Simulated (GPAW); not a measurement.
# WS (Pm-3m) in GPAW: a series of runs

The runs below take WS through relaxation of cell and atoms, single point, with PBEsol+D3(BJ)+ATM, PBEsol+D4, PBE.

All numbers are computed with GPAW 26.7.0; they aren't measurements. Logs are shortened: lines on timing, memory, paths and dates and some standing lists are left out, and cuts for length are marked. The log counts tension as positive stress, the text compression.

### Step 1. The crystal as given

The structure is cubic, space group Pm-3m (No. 221). Conventional cell: a = 3.008 Å, b = 3.008 Å, c = 3.008 Å, α = 90.00°, β = 90.00°, γ = 90.00°. Around W (site symmetry m-3m) lie 8 S at 2.60 Å. Around S (site symmetry m-3m) lie 8 W at 2.60 Å.

The cell was built by a generator and needn't be a form met in nature.

### Step 2. Relaxation of cell and atoms, PBEsol+D3(BJ)+ATM

The input, run.py:

```python
from ase import Atoms
from ase.calculators.mixing import SumCalculator
from ase.filters import FrechetCellFilter
from ase.io import write
from ase.optimize import BFGS
from dftd3.ase import DFTD3
from gpaw import GPAW, PW, setup_paths

setup_paths.insert(0, '.')

atoms = Atoms(['W', 'S'],
              cell=[[3.00789, 0.0, 0.0],
                    [0.0, 3.00789, 0.0],
                    [0.0, 0.0, 3.00789]],
              scaled_positions=[[0.5, 0.5, 0.5],
                                [0.0, 0.0, 0.0]],
              pbc=True)

calc = GPAW(mode=PW(600),
            xc='PBEsol',
            kpts={'size': (9, 9, 9), 'gamma': True},
            occupations={'name': 'fermi-dirac', 'width': 0.05},
            nbands=20,
            convergence={'density': 1e-05, 'forces': 0.0001},
            maxiter=150,
            txt='gpaw.txt')
atoms.calc = SumCalculator([calc, DFTD3(damping='d3bj', params_tweaks=dict(method='pbesol', atm=True))])
opt = BFGS(FrechetCellFilter(atoms), trajectory='relax.traj', logfile='-')
done = opt.run(fmax=0.02, steps=60)
calc.write('gs.gpw')
write('result.traj', atoms)
print('Converged:', done)
print('Cell:', atoms.cell.cellpar().round(4))
print('Volume:', round(atoms.get_volume(), 4))
print(atoms.get_scaled_positions().round(5))
```

Potentials or basis: PAW data sets generated in the run's folder for this functional, pw.

Command:

```sh
gpaw-setup -f PBEsol S W
OMP_NUM_THREADS=1 python run.py
```

gpaw.txt:

```text
__  _  _
 | _ |_)|_||  |
 |__||  | ||/\| - 26.7.0

Input parameters:
  mode=PW(ecut=600.0),
  convergence={'density': 1e-05, 'forces': 0.0001},
  kpts=MonkhorstPack(size=(9, 9, 9), gamma=True),
  maxiter=150,
  nbands=20,
  occupations=Occupations(name='fermi-dirac', width=0.05),
  xc=XC(name='PBEsol')

Diagonalizing LCAO Hamiltonian
Converting LCAO to pw mode
   .------.
  /|      |
 * |      |
 | | W    |
 | .------.
 |/      /
 S------*

Atoms  # Å, Bohr magnetons
|   | symbol |        x |        y |        z |    initial magnetic moments |
|---|--------|----------|----------|----------|-----------------------------|
| 0 |      W | 1.503945 | 1.503945 | 1.503945 | ( 0.0000,  0.0000,  0.0000) |
| 1 |      S | 0.000000 | 0.000000 | 0.000000 | ( 0.0000,  0.0000,  0.0000) |

Unit cell  # Å
| periodic |        x |        y |        z |  lengths |    angles |
|----------|----------|----------|----------|----------|-----------|
|      yes | 3.007890 | 0.000000 | 0.000000 | 3.007890 | 90.000000 |
|      yes | 0.000000 | 3.007890 | 0.000000 | 3.007890 | 90.000000 |
|      yes | 0.000000 | 0.000000 | 3.007890 | 3.007890 | 90.000000 |

Number of symmetries: 48
Symmetry operations  # r_c * U_cc + t_c -> r_c
|    | kind |            matrix            |
|----|------|------------------------------|
|  0 |  E   |  1, 0, 0,  0, 1, 0,  0, 0, 1 |
|  1 |  σ   |  1, 0, 0,  0, 1, 0,  0, 0,-1 |
|  2 |  σ   |  1, 0, 0,  0, 0, 1,  0, 1, 0 |
|  3 |  C4  |  1, 0, 0,  0, 0, 1,  0,-1, 0 |
|  4 |  C4  |  1, 0, 0,  0, 0,-1,  0, 1, 0 |
|  5 |  σ   |  1, 0, 0,  0, 0,-1,  0,-1, 0 |
|  6 |  σ   |  1, 0, 0,  0,-1, 0,  0, 0, 1 |
|  7 |  C2  |  1, 0, 0,  0,-1, 0,  0, 0,-1 |
|  8 |  σ   |  0, 1, 0,  1, 0, 0,  0, 0, 1 |
|  9 |  C2  |  0, 1, 0,  1, 0, 0,  0, 0,-1 |
| 10 |  C3  |  0, 1, 0,  0, 0, 1,  1, 0, 0 |
| 11 |  S6  |  0, 1, 0,  0, 0, 1, -1, 0, 0 |
| 12 |  S6  |  0, 1, 0,  0, 0,-1,  1, 0, 0 |
| 13 |  C3  |  0, 1, 0,  0, 0,-1, -1, 0, 0 |
[... 168 lines left out ...]
SCF iterations
|iter     | |      energy | eigst |  dens |force |
|---------|-|-------------|-------|-------|------|
|iter:   1| |  -16.739959 | +0.36 |       |      |
|iter:   2| |  -16.753807 | -1.81 | -1.40 |      |
|iter:   3| |  -16.723363 | -2.47 | -1.44 |      |
|iter:   4| |  -16.726132 | -3.58 | -1.92 |      |
|iter:   5| |  -16.725554c| -3.97 | -2.26 |      |
|iter:   6| |  -16.725579c| -4.99 | -2.66 |      |
|iter:   7| |  -16.725579c| -7.49c| -4.13 |      |
|iter:   8| |  -16.725579c| -8.41c| -4.51 |      |
|iter:   9| |  -16.725579c|-10.05c| -5.90c|      |
|iter:  10| |  -16.725579c|-10.55c| -6.35c|-25.01c|

Converged in 10 steps
Energy contributions relative to reference atoms: (reference = -449482.970504)

Energy contributions:
  Kinetic:           2.605195
  Coulomb:          -1.035867
  Zero:              0.014649
  External:          0.000000
  Xc:              -18.303146
  Entropy:          -0.012818
  Spinorbit:         0.000000
  ----------------------------
  Free energy:     -16.731988
  Extrapolated:    -16.725579
[... 23 lines left out ...]
|         16 |        31.182 |     0.000 |
|         17 |        31.182 |     0.000 |
|        ... |               |           |
|         19 |        32.360 |     0.000 |

No gap
No difference between direct/indirect transitions

Stress tensor  # eV/Ang^3
|         x |         y |        z |
|-----------|-----------|----------|
|  0.049070 | -0.000000 | 0.000000 |
| -0.000000 |  0.049070 | 0.000000 |
|  0.000000 |  0.000000 | 0.049070 |

Forces  # eV/Ang
|        x |        y |       z |
|----------|----------|---------|
| -0.00000 | -0.00000 | 0.00000 |  # W    0
|  0.00000 |  0.00000 | 0.00000 |  # S    1

Interpolating wave functions to new cell

           W

       S

Atoms  # Å, Bohr magnetons
|   | symbol |        x |         y |         z |    initial magnetic moments |
|---|--------|----------|-----------|-----------|-----------------------------|
| 0 |      W | 1.491610 |  1.491610 |  1.491610 | ( 0.0000,  0.0000,  0.0000) |
| 1 |      S | 0.000000 | -0.000000 | -0.000000 | ( 0.0000,  0.0000,  0.0000) |

Unit cell  # Å
| periodic |        x |        y |        z |  lengths |    angles |
|----------|----------|----------|----------|----------|-----------|
|      yes | 2.983221 | 0.000000 | 0.000000 | 2.983221 | 90.000000 |
|      yes | 0.000000 | 2.983221 | 0.000000 | 2.983221 | 90.000000 |
|      yes | 0.000000 | 0.000000 | 2.983221 | 2.983221 | 90.000000 |

Number of symmetries: 48
Symmetry operations  # r_c * U_cc + t_c -> r_c
|    | kind |            matrix            |
|----|------|------------------------------|
|  0 |  E   |  1, 0, 0,  0, 1, 0,  0, 0, 1 |
|  1 |  σ   |  1, 0, 0,  0, 1, 0,  0, 0,-1 |
|  2 |  σ   |  1, 0, 0,  0, 0, 1,  0, 1, 0 |
|  3 |  C4  |  1, 0, 0,  0, 0, 1,  0,-1, 0 |
|  4 |  C4  |  1, 0, 0,  0, 0,-1,  0, 1, 0 |
|  5 |  σ   |  1, 0, 0,  0, 0,-1,  0,-1, 0 |
|  6 |  σ   |  1, 0, 0,  0,-1, 0,  0, 0, 1 |
|  7 |  C2  |  1, 0, 0,  0,-1, 0,  0, 0,-1 |
|  8 |  σ   |  0, 1, 0,  1, 0, 0,  0, 0, 1 |
|  9 |  C2  |  0, 1, 0,  1, 0, 0,  0, 0,-1 |
| 10 |  C3  |  0, 1, 0,  0, 0, 1,  1, 0, 0 |
| 11 |  S6  |  0, 1, 0,  0, 0, 1, -1, 0, 0 |
| 12 |  S6  |  0, 1, 0,  0, 0,-1,  1, 0, 0 |
| 13 |  C3  |  0, 1, 0,  0, 0,-1, -1, 0, 0 |
[... 219 lines left out ...]
|         16 |        31.819 |     0.000 |
|         17 |        31.819 |     0.000 |
|        ... |               |           |
|         19 |        32.912 |     0.000 |

No gap
No difference between direct/indirect transitions

Stress tensor  # eV/Ang^3
|        x |        y |        z |
|----------|----------|----------|
| 0.011109 | 0.000000 | 0.000000 |
| 0.000000 | 0.011109 | 0.000000 |
| 0.000000 | 0.000000 | 0.011109 |

Forces  # eV/Ang
|       x |        y |       z |
|---------|----------|---------|
| 0.00000 |  0.00000 | 0.00000 |  # W    0
| 0.00000 | -0.00000 | 0.00000 |  # S    1

Interpolating wave functions to new cell

           W

       S

Atoms  # Å, Bohr magnetons
|   | symbol |        x |        y |         z |    initial magnetic moments |
|---|--------|----------|----------|-----------|-----------------------------|
| 0 |      W | 1.476319 | 1.476319 |  1.476319 | ( 0.0000,  0.0000,  0.0000) |
| 1 |      S | 0.000000 | 0.000000 | -0.000000 | ( 0.0000,  0.0000,  0.0000) |

Unit cell  # Å
| periodic |         x |         y |         z |  lengths |    angles |
|----------|-----------|-----------|-----------|----------|-----------|
|      yes |  2.952637 | -0.000000 | -0.000000 | 2.952637 | 90.000000 |
|      yes | -0.000000 |  2.952637 | -0.000000 | 2.952637 | 90.000000 |
|      yes |  0.000000 | -0.000000 |  2.952637 | 2.952637 | 90.000000 |

Number of symmetries: 48
Symmetry operations  # r_c * U_cc + t_c -> r_c
|    | kind |            matrix            |
|----|------|------------------------------|
|  0 |  E   |  1, 0, 0,  0, 1, 0,  0, 0, 1 |
|  1 |  σ   |  1, 0, 0,  0, 1, 0,  0, 0,-1 |
|  2 |  σ   |  1, 0, 0,  0, 0, 1,  0, 1, 0 |
|  3 |  C4  |  1, 0, 0,  0, 0, 1,  0,-1, 0 |
|  4 |  C4  |  1, 0, 0,  0, 0,-1,  0, 1, 0 |
|  5 |  σ   |  1, 0, 0,  0, 0,-1,  0,-1, 0 |
|  6 |  σ   |  1, 0, 0,  0,-1, 0,  0, 0, 1 |
|  7 |  C2  |  1, 0, 0,  0,-1, 0,  0, 0,-1 |
|  8 |  σ   |  0, 1, 0,  1, 0, 0,  0, 0, 1 |
|  9 |  C2  |  0, 1, 0,  1, 0, 0,  0, 0,-1 |
| 10 |  C3  |  0, 1, 0,  0, 0, 1,  1, 0, 0 |
| 11 |  S6  |  0, 1, 0,  0, 0, 1, -1, 0, 0 |
| 12 |  S6  |  0, 1, 0,  0, 0,-1,  1, 0, 0 |
| 13 |  C3  |  0, 1, 0,  0, 0,-1, -1, 0, 0 |
[... 219 lines left out ...]
|         16 |        32.636 |     0.000 |
|         17 |        32.636 |     0.000 |
|        ... |               |           |
|         19 |        33.636 |     0.000 |

No gap
No difference between direct/indirect transitions

Stress tensor  # eV/Ang^3
|         x |         y |         z |
|-----------|-----------|-----------|
| -0.042990 | -0.000000 |  0.000000 |
| -0.000000 | -0.042990 | -0.000000 |
|  0.000000 | -0.000000 | -0.042990 |

Forces  # eV/Ang
|       x |        y |        z |
|---------|----------|----------|
| 0.00000 | -0.00000 |  0.00000 |  # W    0
| 0.00000 |  0.00000 | -0.00000 |  # S    1

Interpolating wave functions to new cell

           W

       S

Atoms  # Å, Bohr magnetons
|   | symbol |        x |        y |         z |    initial magnetic moments |
|---|--------|----------|----------|-----------|-----------------------------|
| 0 |      W | 1.477415 | 1.477415 |  1.477415 | ( 0.0000,  0.0000,  0.0000) |
| 1 |      S | 0.000000 | 0.000000 | -0.000000 | ( 0.0000,  0.0000,  0.0000) |

Unit cell  # Å
| periodic |         x |         y |         z |  lengths |    angles |
|----------|-----------|-----------|-----------|----------|-----------|
|      yes |  2.954829 | -0.000000 |  0.000000 | 2.954829 | 90.000000 |
|      yes | -0.000000 |  2.954829 | -0.000000 | 2.954829 | 90.000000 |
|      yes |  0.000000 | -0.000000 |  2.954829 | 2.954829 | 90.000000 |

Number of symmetries: 48
Symmetry operations  # r_c * U_cc + t_c -> r_c
|    | kind |            matrix            |
|----|------|------------------------------|
|  0 |  E   |  1, 0, 0,  0, 1, 0,  0, 0, 1 |
|  1 |  σ   |  1, 0, 0,  0, 1, 0,  0, 0,-1 |
|  2 |  σ   |  1, 0, 0,  0, 0, 1,  0, 1, 0 |
|  3 |  C4  |  1, 0, 0,  0, 0, 1,  0,-1, 0 |
|  4 |  C4  |  1, 0, 0,  0, 0,-1,  0, 1, 0 |
|  5 |  σ   |  1, 0, 0,  0, 0,-1,  0,-1, 0 |
|  6 |  σ   |  1, 0, 0,  0,-1, 0,  0, 0, 1 |
|  7 |  C2  |  1, 0, 0,  0,-1, 0,  0, 0,-1 |
|  8 |  σ   |  0, 1, 0,  1, 0, 0,  0, 0, 1 |
|  9 |  C2  |  0, 1, 0,  1, 0, 0,  0, 0,-1 |
| 10 |  C3  |  0, 1, 0,  0, 0, 1,  1, 0, 0 |
| 11 |  S6  |  0, 1, 0,  0, 0, 1, -1, 0, 0 |
| 12 |  S6  |  0, 1, 0,  0, 0,-1,  1, 0, 0 |
| 13 |  C3  |  0, 1, 0,  0, 0,-1, -1, 0, 0 |
[... 168 lines left out ...]
SCF iterations
|iter     | |      energy | eigst |  dens |force |
|---------|-|-------------|-------|-------|------|
|iter:   1| |  -16.734837 | -3.43 |       |      |
|iter:   2| |  -16.734812 | -6.29 | -2.93 |      |
|iter:   3| |  -16.734685c| -5.32 | -2.97 |      |
|iter:   4| |  -16.734688c| -6.68 | -3.80 |      |
|iter:   5| |  -16.734689c| -7.72c| -4.37 |      |
|iter:   6| |  -16.734690c| -7.46c| -4.70 |      |
|iter:   7| |  -16.734690c| -8.67c| -5.49c|      |
|iter:   8| |  -16.734690c| -9.55c| -5.85c|-24.56c|

Converged in 8 steps
Energy contributions relative to reference atoms: (reference = -449482.970504)

Energy contributions:
  Kinetic:          12.713646
  Coulomb:          -9.187420
  Zero:             -0.000348
  External:          0.000000
  Xc:              -20.253704
  Entropy:          -0.013727
  Spinorbit:         0.000000
  ----------------------------
  Free energy:     -16.741553
  Extrapolated:    -16.734690
[... 23 lines left out ...]
|         16 |        32.577 |     0.000 |
|         17 |        32.577 |     0.000 |
|        ... |               |           |
|         19 |        33.584 |     0.000 |

No gap
No difference between direct/indirect transitions

Stress tensor  # eV/Ang^3
|         x |         y |         z |
|-----------|-----------|-----------|
| -0.038835 |  0.000000 |  0.000000 |
|  0.000000 | -0.038835 | -0.000000 |
|  0.000000 | -0.000000 | -0.038835 |

Forces  # eV/Ang
|       x |        y |        z |
|---------|----------|----------|
| 0.00000 | -0.00000 |  0.00000 |  # W    0
| 0.00000 |  0.00000 | -0.00000 |  # S    1

# Writing to gs.gpw (mode='')
```

Run time: 58 s. Hardware: 1 thread of Arm Neoverse V1, shared host; peak memory 0.2 GiB.

What came out:

```
Free energy                            : -17.8591 eV
Relaxed volume                         : 12.90 Å³/atom
Relaxed cell                           : a = 2.955 Å, b = 2.955 Å, c = 2.955 Å, α = 90.00°, β = 90.00°, γ = 90.00°
Space group after relaxing (to 0.05 Å) : Pm-3m (No. 221)
Energy gained by relaxing              : 30.9 meV/atom
Ionic steps                            : 4
Pressure after relaxing                : 0.0 GPa
Band gap on the k mesh                 : none (metal or under the smearing width)
Dispersion energy per atom             : -0.559 eV
```

The path:
```
step  energy change (eV)  largest force (eV/Å)  pressure (GPa)  volume (Å³)
   1              0.0000                0.0000          -13.58        27.21
   2             -0.0439                0.0000           -7.73        26.55
   3             -0.0617                0.0000            0.62        25.74
   4             -0.0619                0.0000           -0.02        25.80
```

Final structure:
```
CELL_PARAMETERS angstrom
2.95483 0.00000 0.00000
0.00000 2.95483 0.00000
0.00000 0.00000 2.95483
ATOMIC_POSITIONS crystal
W 0.50000 0.50000 0.50000
S 0.00000 0.00000 0.00000
```

Caveat: the real-space grid changes only in steps as the cell moves; pairwise dispersion overbinds metals, which lowers pressure and volume.

### Step 3. Relaxation of cell and atoms, PBEsol+D4

run.py: that of step 2 with these lines changed.

```diff
@@ -5,3 +5,3 @@
 from ase.optimize import BFGS
-from dftd3.ase import DFTD3
+from dftd4.ase import DFTD4
 from gpaw import GPAW, PW, setup_paths
@@ -26,3 +26,3 @@
             txt='gpaw.txt')
-atoms.calc = SumCalculator([calc, DFTD3(damping='d3bj', params_tweaks=dict(method='pbesol', atm=True))])
+atoms.calc = SumCalculator([calc, DFTD4(method='pbesol')])
 opt = BFGS(FrechetCellFilter(atoms), trajectory='relax.traj', logfile='-')
```

Potentials or basis: PAW data sets generated in the run's folder for this functional, pw.

Command:

```sh
gpaw-setup -f PBEsol S W
OMP_NUM_THREADS=1 python run.py
```

Wall time 61 s (1 thread of Arm Neoverse V1, shared host); peak memory 0.18 GiB.

Results (log left out):

- Free energy: -17.5104 eV
- Relaxed volume: 12.99 Å³/atom
- Relaxed cell: a = 2.962 Å, b = 2.962 Å, c = 2.962 Å, α = 90.00°, β = 90.00°, γ = 90.00°
- Space group after relaxing (to 0.05 Å): Pm-3m (No. 221)
- Energy gained by relaxing: 23.2 meV/atom
- Ionic steps: 4
- Pressure after relaxing: 0.0 GPa
- Band gap on the k mesh: none (metal or under the smearing width)
- Dispersion energy per atom: -0.381 eV

Step by step:
| step | energy change (eV) | largest force (eV/Å) | pressure (GPa) | volume (Å³) |
| --- | --- | --- | --- | --- |
| 1 | 0.0000 | 0.0000 | -11.78 | 27.21 |
| 2 | -0.0329 | 0.0000 | -6.68 | 26.64 |
| 3 | -0.0463 | 0.0000 | 0.46 | 25.93 |
| 4 | -0.0464 | 0.0000 | -0.02 | 25.98 |

Final structure:
```
W S
1.0
     2.96160    0.00000    0.00000
     0.00000    2.96160    0.00000
     0.00000    0.00000    2.96160
W S
1 1
Direct
  0.50000 0.50000 0.50000
  0.00000 0.00000 0.00000
```

Levels at points of the mesh, in eV from the Fermi level:
| k point | band 8 | band 9 | band 10 | band 11 | band 12 | band 13 |
| --- | --- | --- | --- | --- | --- | --- |
| (0.00, 0.00, 0.00) | -2.81 | -2.81 | -2.81 | 1.25 | 1.25 | 1.25 |

Caveat: the real-space grid changes only in steps as the cell moves; pairwise dispersion overbinds metals, which lowers pressure and volume.

### Step 4. Single point, PBE

The input, run.py:

```python
from ase.io import read
from gpaw import PW
from gpaw.dft import DFT

atoms = read('WS.cif')

dft = DFT(atoms,
          mode=PW(600),
          xc='PBE',
          kpts={'size': (9, 9, 9), 'gamma': True},
          occupations={'name': 'fermi-dirac', 'width': 0.05},
          nbands=20,
          convergence={'density': 1e-05, 'energy': 1e-05},
          maxiter=150,
          txt='gpaw.txt')
print(f'Energy: {dft.calculate_energy():.6f} eV')
print('Forces (eV/A):')
print(dft.calculate_forces().round(4))
print('Stress (eV/A^3):', dft.calculate_stress().round(6))
dft.write_gpw_file('gs.gpw')
```

The input, WS.cif:

```cif
data_WS
_cell_length_a 3.00789000
_cell_length_b 3.00789000
_cell_length_c 3.00789000
_cell_angle_alpha 90.00000000
_cell_angle_beta 90.00000000
_cell_angle_gamma 90.00000000
_space_group_name_H-M_alt 'P1'
_space_group_name_Hall 'P 1'
_space_group_IT_number 1
loop_
_space_group_symop_operation_xyz
'x,y,z'
loop_
_atom_site_label
_atom_site_type_symbol
_atom_site_symmetry_multiplicity
_atom_site_Wyckoff_symbol
_atom_site_fract_x
_atom_site_fract_y
_atom_site_fract_z
_atom_site_occupancy
W1 W 1 a 0.5000000000 0.5000000000 0.5000000000 1
S1 S 1 a 0.0000000000 0.0000000000 0.0000000000 1
```

Potentials or basis: GPAW PAW data sets (gpaw-data 1.2.1), pw.

Command:

```sh
OMP_NUM_THREADS=1 python run.py
```

Run time: 14 s. Hardware: 1 thread of Arm Neoverse V1, shared host; peak memory 0.14 GiB.

It converged, with:

```
Free energy            : -15.2582 eV
Pressure               : 0.1 GPa
Band gap on the k mesh : none (metal or under the smearing width)
```

Levels at points of the mesh, in eV from the Fermi level:
| k point | band 8 | band 9 | band 10 | band 11 | band 12 | band 13 |
| --- | --- | --- | --- | --- | --- | --- |
| (0.00, 0.00, 0.00) | -2.84 | -2.84 | -2.84 | 1.19 | 1.19 | 1.19 |

Spin-orbit coupling is left out, which matters for the levels of W.

### Step 5. Overview

```tsv
task	level	potentials or basis	cell	optimizer	fmax	max steps	convergence	gap on the mesh (eV)	pressure (GPa)	relaxed volume (Å³/atom)
relaxation of cell and atoms	PBEsol+D3(BJ)+ATM	PAW data sets generated in the run's folder for this functional, pw	relaxed	BFGS	0.02 eV/Å	60	density=1e-05 forces=0.0001	none	0.0	12.90
relaxation of cell and atoms	PBEsol+D4	PAW data sets generated in the run's folder for this functional, pw	relaxed	BFGS	0.02 eV/Å	60	density=1e-05 forces=0.0001	none	0.0	12.99
single point	PBE	GPAW PAW data sets (gpaw-data 1.2.1), pw	as given	-	-	-	-	none	0.1	-
```

Alike in all rows: no spin polarisation; k mesh 9 × 9 × 9; cutoff (eV) 600; smearing fermi-dirac 0.05 eV.

Caveats: the real-space grid changes only in steps as the cell moves (some runs); pairwise dispersion overbinds metals, which lowers pressure and volume (some runs).

Total energies depend on the potentials used, so only differences within one code and one set of settings carry meaning.
